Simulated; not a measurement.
# Pt: which structure wins at one pressure, part 3 of 4

Which of fcc, bcc, hcp, diamond, omega, beta tin has the lowest enthalpy for Pt at one common pressure? The runs shown use LAPW. Companion runs by PAW are cited.

DFT PBE; a cell built from a prototype (fcc type), not taken from measurement.

### Step 4. Hcp relaxed under pressure, LAPW

The input, input.yaml:

```yaml
crystal:
  lattice:
    - [2.3705706047, 0.0, 0.0]
    - [-1.1852853024, 2.0529743651, 0.0]
    - [0.0, 0.0, 3.9768408984]
  atoms:
    - { symbol: Pt, position: [0.3333333333, 0.6666666667, 0.25] }
    - { symbol: Pt, position: [0.6666666667, 0.3333333333, 0.75] }
kpoints:
  mp_grid: { grid: [18, 18, 10] }
scf:
  occupations: { method: fermi_dirac, width: 0.08 }
hamiltonian:
  xc: pbe
  pseudopotentials: { kind: all_electron, lapw: { basis_error: 0.0005 } }
output:
  forces: true
  stress: true
  eigenvalues: true
relax:
  f_tol: 0.005
  max_steps: 12
  cell: { p_target: 420.0, stress_tol: 0.21 }
```

The run is started by

```bash
dft run input.yaml --threads 1 --pin off --max-ram 3584MiB --backend cpu --events-out ev --progress --plain --runs-dir out
```

The log of the run:

```text
The last accepted step is kept in <dir> (removed where the run ends without a failure and the disk answers)
LAPW: plane waves up to 10.956 Å⁻¹, error target 5.0e-4 eV per atom; small_component_spin mean_spin; Pt in spheres of 1.150 Å, 48 of its electrons in bands, Dirac shells []
Engine: dft
Pseudopotentials: kind: all_electron
Pseudopotential: Pt, LAPW, valence charge 48, Koelling and Harmon's equation, gaussian nucleus
Functional definition: PBE
  parameter kappa = 0.804
  parameter beta = 0.06672455060314922
  exchange = pbe_x(kappa = kappa, mu = beta*pi^2/3)
  correlation = pbe_c(beta = beta)
Crystal: 2 atoms, lattice volume = 19.354 Å³
Basis set: ecut = 457.3466155792393 eV, 403 PW (Γ), exchange–correlation at level 2
Bands: 58, of which v1, the nominal top of the filled ones, is band 48 counted from 1 (47 counted from 0)
Symmetry: 24 space group operations
Space group: P63/mmc (ITA 194), of the structure as read, at distance tolerance 2.7e-5 Å
k-points: 222 of 3240
Non-local potential: Pt, projectors of the file, none
Initial density: superposition of atomic densities (chi_scale 0.1, normalization cell)
Initial wavefunctions: plane waves of lowest kinetic energy (no species holds an atomic orbital)
Functional: x = pbe(κ = 0.804, μ = 0.2195149727645171), c = pbe(β = 0.06672455060314922)
iter 1 solved again at ethr=1.49e-4 eV; its pass at ethr=1.00e-1 eV (dr2=1.43e-1 eV) is discarded
SCF iter   1: F=—  HF=-1001905.000503 eV  |F-HF|=—  |Δ(HF+E_count)|=         —  Δρ=4.29e-2  dr2=1.43e-1  ethr=1.49e-4  ⟨swp⟩=3.0  Hψ=79054  notcnv=0
preconditioner: auto → Kerker (q_TF=auto, 3.563 Å⁻¹)  [metal: Δε(μ)=0.011 eV  Ē_g=22.282 eV  σ=0.080 eV  W_gap=0.03  n_scr=22 (ndim 8)  ℏωp=37.7 eV  f_vac=0.000  D(μ)=1.80/eV (n_scr^D=22)]
SCF iter   2: F=—  HF=-1001904.814757 eV  |F-HF|=—  |Δ(HF+E_count)|=   1.86e-1  Δρ=2.01e-2  dr2=3.88e-2  ethr=1.49e-4  ⟨swp⟩=2.0  Hψ=38789  notcnv=0
SCF iter   3: F=—  HF=-1001904.803267 eV  |F-HF|=—  |Δ(HF+E_count)|=   1.15e-2  Δρ=1.11e-2  dr2=1.46e-2  ethr=4.04e-5  ⟨swp⟩=2.0  Hψ=36999  notcnv=0
SCF iter   4: F=—  HF=-1001904.800649 eV  |F-HF|=—  |Δ(HF+E_count)|=         —  Δρ=5.55e-3  dr2=4.45e-3  ethr=1.52e-5  ⟨swp⟩=2.0  Hψ=37000  notcnv=0
the basis was enlarged: its passes take 515.6 KiB over the memory plan, 1 of 1 planned eigensolver slots
SCF iter   5: F=—  HF=-1001904.800948 eV  |F-HF|=—  |Δ(HF+E_count)|=   2.99e-4  Δρ=1.77e-3  dr2=4.64e-4  ethr=4.64e-6  ⟨swp⟩=2.0  Hψ=37002  notcnv=0
iter 6 solved again at ethr=1.10e-8 eV; its pass at ethr=4.84e-7 eV (dr2=1.05e-5 eV) is discarded
SCF iter   6: F=—  HF=-1001904.801000 eV  |F-HF|=—  |Δ(HF+E_count)|=   5.19e-5  Δρ=3.39e-4  dr2=1.05e-5  ethr=1.10e-8  ⟨swp⟩=2.0  Hψ=63346  notcnv=0
SCF iter   7: F=—  HF=-1001904.800999 eV  |F-HF|=—  |Δ(HF+E_count)|=   9.44e-7  Δρ=1.13e-4  dr2=1.19e-6  ethr=1.09e-8  ⟨swp⟩=2.0  Hψ=37001  notcnv=0
SCF iter   8: F=-1001904.800998 eV  HF=-1001904.800999 eV  |F-HF|=2.78e-8  |Δ(HF+E_count)|=   8.02e-8  Δρ=1.96e-5  dr2=5.60e-8  ethr=1.24e-9  ⟨swp⟩=2.0  Hψ=37002  notcnv=0
SCF 1 converged in 8 iterations: F = -1001904.800998 eV  dr2 = 5.60e-8
relax step   1: F+E_penalty+E_count = -1001904.80099848 eV  Δ(F+E_penalty+E_count) = +0.000e0 eV  max|allowed force component| = 2.683e-16 eV/Å  Δτ_max = 0.0000 Å  P = +419.261 GPa  Ω = 19.354 Å³  (8 SCF iters, accepted)
Crystal: 2 atoms, lattice volume = 19.331 Å³
Basis set: ecut = 457.7136587187753 eV, 403 PW (Γ), exchange–correlation at level 2
Initial density: handed on by an earlier stage of this run
Initial wavefunctions: those handed on with the density
iter 1 solved again at ethr=6.36e-11 eV; its pass at ethr=1.00e-1 eV (dr2=6.11e-8 eV) is discarded
SCF iter   1: F=—  HF=-1001904.739927 eV  |F-HF|=—  |Δ(HF+E_count)|=         —  Δρ=7.97e-5  dr2=5.09e-7  ethr=6.36e-11  ⟨swp⟩=6.1  Hψ=74329  notcnv=0
preconditioner: auto → Kerker (q_TF=auto, 3.564 Å⁻¹)  [metal: Δε(μ)=0.011 eV  Ē_g=22.437 eV  σ=0.080 eV  W_gap=0.03  n_scr=22 (ndim 8)  ℏωp=37.8 eV  f_vac=0.000  D(μ)=1.92/eV (n_scr^D=22)]
SCF iter   2: F=—  HF=-1001904.739924 eV  |F-HF|=—  |Δ(HF+E_count)|=   2.56e-6  Δρ=2.35e-5  dr2=6.39e-8  ethr=6.36e-11  ⟨swp⟩=3.0  Hψ=39367  notcnv=0
SCF iter   3: F=-1001904.739924 eV  HF=-1001904.739924 eV  |F-HF|=2.21e-8  |Δ(HF+E_count)|=   9.91e-8  Δρ=1.52e-5  dr2=2.90e-8  ethr=6.36e-11  ⟨swp⟩=2.0  Hψ=37000  notcnv=0
SCF 2 converged in 3 iterations: F = -1001904.739924 eV  dr2 = 2.90e-8
relax step   2: F+E_penalty+E_count = -1001904.73992423 eV  Δ(F+E_penalty+E_count) = +6.107e-2 eV  max|allowed force component| = 1.110e-16 eV/Å  Δτ_max = 0.0000 Å  P = +421.546 GPa  Ω = 19.331 Å³  (3 SCF iters, rejected (line search))
Crystal: 2 atoms, lattice volume = 19.347 Å³
Basis set: ecut = 457.46521834388585 eV, 403 PW (Γ), exchange–correlation at level 2
iter 1 solved again at ethr=3.87e-11 eV; its pass at ethr=1.00e-1 eV (dr2=3.72e-8 eV) is discarded
SCF iter   1: F=—  HF=-1001904.781288 eV  |F-HF|=—  |Δ(HF+E_count)|=         —  Δρ=4.59e-5  dr2=2.04e-7  ethr=3.87e-11  ⟨swp⟩=6.1  Hψ=73637  notcnv=0
preconditioner: auto → Kerker (q_TF=auto, 3.563 Å⁻¹)  [metal: Δε(μ)=0.011 eV  Ē_g=22.423 eV  σ=0.080 eV  W_gap=0.03  n_scr=22 (ndim 8)  ℏωp=37.8 eV  f_vac=0.000  D(μ)=1.92/eV (n_scr^D=22)]
SCF iter   2: F=-1001904.781286 eV  HF=-1001904.781287 eV  |F-HF|=8.49e-8  |Δ(HF+E_count)|=   9.59e-7  Δρ=1.18e-5  dr2=2.20e-8  ethr=3.87e-11  ⟨swp⟩=3.0  Hψ=39355  notcnv=0
SCF 3 converged in 2 iterations: F = -1001904.781286 eV  dr2 = 2.20e-8
relax step   3: F+E_penalty+E_count = -1001904.78128648 eV  Δ(F+E_penalty+E_count) = +1.971e-2 eV  max|allowed force component| = 1.110e-16 eV/Å  Δτ_max = 0.0000 Å  P = +420.002 GPa  Ω = 19.347 Å³  (2 SCF iters, accepted)
iter 1 solved again at ethr=1.63e-11 eV; its pass at ethr=1.00e-1 eV (dr2=1.57e-8 eV) is discarded
SCF iter   1: F=—  HF=-1001904.781287 eV  |F-HF|=—  |Δ(HF+E_count)|=         —  Δρ=1.07e-5  dr2=1.57e-8  ethr=1.63e-11  ⟨swp⟩=3.0  Hψ=61560  notcnv=0
SCF iter   2: F=-1001904.781286 eV  HF=-1001904.781287 eV  |F-HF|=9.78e-9  |Δ(HF+E_count)|=   5.16e-8  Δρ=6.62e-6  dr2=6.99e-9  ethr=1.75e-11 (applied; sched 1.63e-11)  ⟨swp⟩=2.0  Hψ=37001  notcnv=0
SCF 4 converged in 2 iterations: F = -1001904.781286 eV  dr2 = 6.99e-9
relax step   4: F+E_penalty+E_count = -1001904.78128650 eV  Δ(F+E_penalty+E_count) = -2.387e-8 eV  max|allowed force component| = 1.110e-16 eV/Å  Δτ_max = 0.0000 Å  P = +420.001 GPa  Ω = 19.347 Å³  stress off target by 1.39e-2 GPa  SCF on the basis re-selected at this cell (its energy is not comparable with the rows above)  (2 SCF iters)
basis re-selected at this cell: Δ(F+E_penalty+E_count) = -2.387e-8 eV, ΔP = -0.001 GPa vs the last step (what re-selecting the basis moved, after the strain that the cell walked since its last selection, with what the two solves' SCF thresholds leave and, on support functions, any second-order correction that the steps lacked; it is no measure of the basis error at this ecutwfc). This SCF's stress stands 1.39e-2 GPa from its target on what of the cell is left free (relax.cell.stress_tol is 2.10e-1 GPa) and its largest allowed force component is 1.11e-16 eV/Å (relax.f_tol is 5.00e-3 eV/Å): within both
SCF converged after 2 iterations
Free energy (F): -1001904.781286 eV
Harris-Foulkes:  -1001904.781287 eV  (|F-HF|=9.78e-9)
Internal energy: -1001904.741532 eV  (E = F + TS)
E sigma→0 (E₀):  -1001904.761409 eV
Entropy (-TS):   -0.039755 eV (-19.877 meV/atom)
Fermi energy:    49.268476 eV
--- Per-component energies (eV) ---
  E_band       = -10699.792289
  E_kinetic    = 1137924.336834
  E_xc         = -19410.678026
  E_electrostatic = -2120418.400340  (all electrons and nuclei)
  E_smearing   = -0.039755  (= −TS)
  E_closure    = 0.000000  (closes the sum)
  E_atoms      = -1001902.435662  (free atoms, spherical and without spin; not in F)
  Σ components = -1001904.781286   (vs F -1001904.781286, Δ=0.00e0)
  Basis errors (estimates in eV, not in F): energy 1.3e-4 per atom: plane waves 1.1e-4 (5.9e-5 summed), levels above the bands 1.2e-140, relativity 2.5e-8, radial functions 1.6e-5, core shells 4.0e-7; eigenvalues (radial functions only) 3.4e-7; not estimated: angular momenta, meshes, grids; target (lapw.basis_error) 5.0e-4; muffin-tin radii Pt 1.150 Å
--- Forces (eV/Å), atoms counted from 1 ---
  atom   1  Pt     0.00000000     0.00000000     0.00000000
  atom   2  Pt    -0.00000000    -0.00000000    -0.00000000
  max |Σ_I F_I| component: 0.00e0 eV/Å
--- Stress (GPa, compression-positive) ---
      419.994091      -0.000000      -0.000000
        0.000000     419.994091      -0.000000
       -0.000000      -0.000000     420.013899
  P = ⅓ Tr σ = 420.0007 GPa (4200.007 kbar)
--- Band table (eV; the first three rows and the last of 222) ---
  k-point 0: bands = ["-468.2580", "-468.2580", "-468.2580", "-468.2580", "-468.2015", "-468.2015", "-255.5771", "-255.5771", "-255.5771", "-255.5771", "-255.5371", "-255.5371", "-255.5165", "-255.5165", "-255.5165", "-255.5165", "-51.5302", "-51.2931", "-19.3904", "-19.3895", "-19.3599", "-19.3590", "-19.3295", "-19.3184", "-19.3184", "-19.3167", "-19.3167", "-19.3164", "-19.3142", "-19.3142", "-19.3011", "-19.3011", "-6.9802", "-5.1182", "-5.1182", "-4.8604", "-4.8600", "-4.8600", "33.3212", "35.8907", "41.2148", "41.8294", "41.8294", "42.7999", "42.7999", "44.7196", "44.7196", "46.9196", "48.5981", "48.5981", "58.7909", "61.9203", "63.7821", "66.0692", "72.9182", "72.9182", "74.8058", "75.1623"]
  k-point 1: bands = ["-468.2580", "-468.2580", "-468.2580", "-468.2580", "-468.2015", "-468.2015", "-255.5771", "-255.5771", "-255.5771", "-255.5771", "-255.5371", "-255.5371", "-255.5165", "-255.5165", "-255.5165", "-255.5165", "-51.5245", "-51.2990", "-19.3904", "-19.3896", "-19.3599", "-19.3590", "-19.3292", "-19.3194", "-19.3194", "-19.3171", "-19.3171", "-19.3167", "-19.3128", "-19.3128", "-19.3011", "-19.3011", "-6.9323", "-5.1120", "-5.1120", "-4.9169", "-4.8664", "-4.8664", "33.4812", "35.9295", "41.1502", "41.7813", "41.7813", "42.7230", "42.7230", "44.9000", "44.9000", "46.3993", "48.5947", "48.5947", "59.4338", "61.5231", "64.5402", "65.6190", "71.9053", "71.9053", "75.5319", "76.6235"]
  k-point 2: bands = ["-468.2580", "-468.2580", "-468.2580", "-468.2580", "-468.2015", "-468.2015", "-255.5771", "-255.5771", "-255.5771", "-255.5771", "-255.5371", "-255.5371", "-255.5165", "-255.5165", "-255.5165", "-255.5165", "-51.5078", "-51.3161", "-19.3904", "-19.3897", "-19.3598", "-19.3591", "-19.3282", "-19.3209", "-19.3209", "-19.3182", "-19.3182", "-19.3176", "-19.3103", "-19.3103", "-19.3011", "-19.3011", "-6.7922", "-5.0938", "-5.0938", "-5.0793", "-4.8849", "-4.8849", "33.9378", "36.0309", "40.9872", "41.6863", "41.6863", "42.5193", "42.5193", "45.1307", "45.3796", "45.3796", "48.5462", "48.5462", "61.0566", "61.0746", "64.5975", "66.0183", "70.7355", "70.7355", "75.9999", "75.9999"]
  k-point 221: bands = ["-468.2580", "-468.2580", "-468.2580", "-468.2580", "-468.2015", "-468.2015", "-255.5770", "-255.5770", "-255.5770", "-255.5770", "-255.5370", "-255.5370", "-255.5165", "-255.5165", "-255.5165", "-255.5165", "-51.1883", "-51.1883", "-19.3873", "-19.3873", "-19.3703", "-19.3703", "-19.3175", "-19.3175", "-19.3168", "-19.3168", "-19.3148", "-19.3148", "-19.3132", "-19.3132", "-19.3120", "-19.3120", "-6.6435", "-6.6435", "-6.3053", "-6.3053", "-5.2769", "-5.2769", "38.3372", "38.3372", "39.6309", "39.6309", "41.9198", "41.9198", "43.9907", "43.9907", "48.7317", "48.7317", "58.8063", "58.8063", "60.0191", "60.0191", "62.6912", "62.6912", "71.6698", "71.6698", "72.3612", "72.3612"]
--- Relaxed structure (3 steps of the walk, 2 accepted, 1 SCFs on fresh bases) ---
  F+E_penalty+E_count = -1001904.78128650 eV   max|allowed force component| = 1.110e-16 eV/Å   (the final SCF, on the basis selected at the relaxed cell)
  cell:  # Å, volume = 19.3466 Å³
    - [2.3702568791818313, 2.8863636624043197e-11, 0.0]
    - [-1.1851284396159123, 2.0527026708518568, 0.0]
    - [0.0, 0.0, 3.9763468445335626]
  atoms:
    - { symbol: Pt, position: [0.3333333333333333, 0.6666666666666666, 0.25] }
    - { symbol: Pt, position: [0.6666666666666666, 0.33333333333333326, 0.75] }
```

Wall time 3.8 min (1 thread of Intel Xeon Platinum 8488C (Sapphire Rapids), shared host); peak memory 1.2 GiB.

Step by step:

```
step  energy from step 1 (eV/cell)  largest force component (eV/Å)  pressure (GPa)  volume (Å³)
   1                        0.0000                          0.0000          419.26        19.35
  2x                        0.0611                          0.0000          421.55        19.33
   3                        0.0197                          0.0000          420.00        19.35
   4                        0.0197                          0.0000          420.00        19.35
```

Step 1 is the start. Step 4 repeats the geometry before on a plane-wave basis chosen anew for that cell, so the energy can jump there without any move; the table keeps such jumps. 1 step was tried and not accepted (marked x).

| input's cell | before | after | change |
| --- | --- | --- | --- |
| a (Å) | 2.371 | 2.370 | -0.0 % |
| b (Å) | 2.371 | 2.370 | -0.0 % |
| c (Å) | 3.977 | 3.976 | -0.0 % |
| volume (Å³/atom) | 9.68 | 9.67 | -0.0 % |

This run gives: pressure 420.00 GPa; no gap.

(Continued in part 4 of 4.)
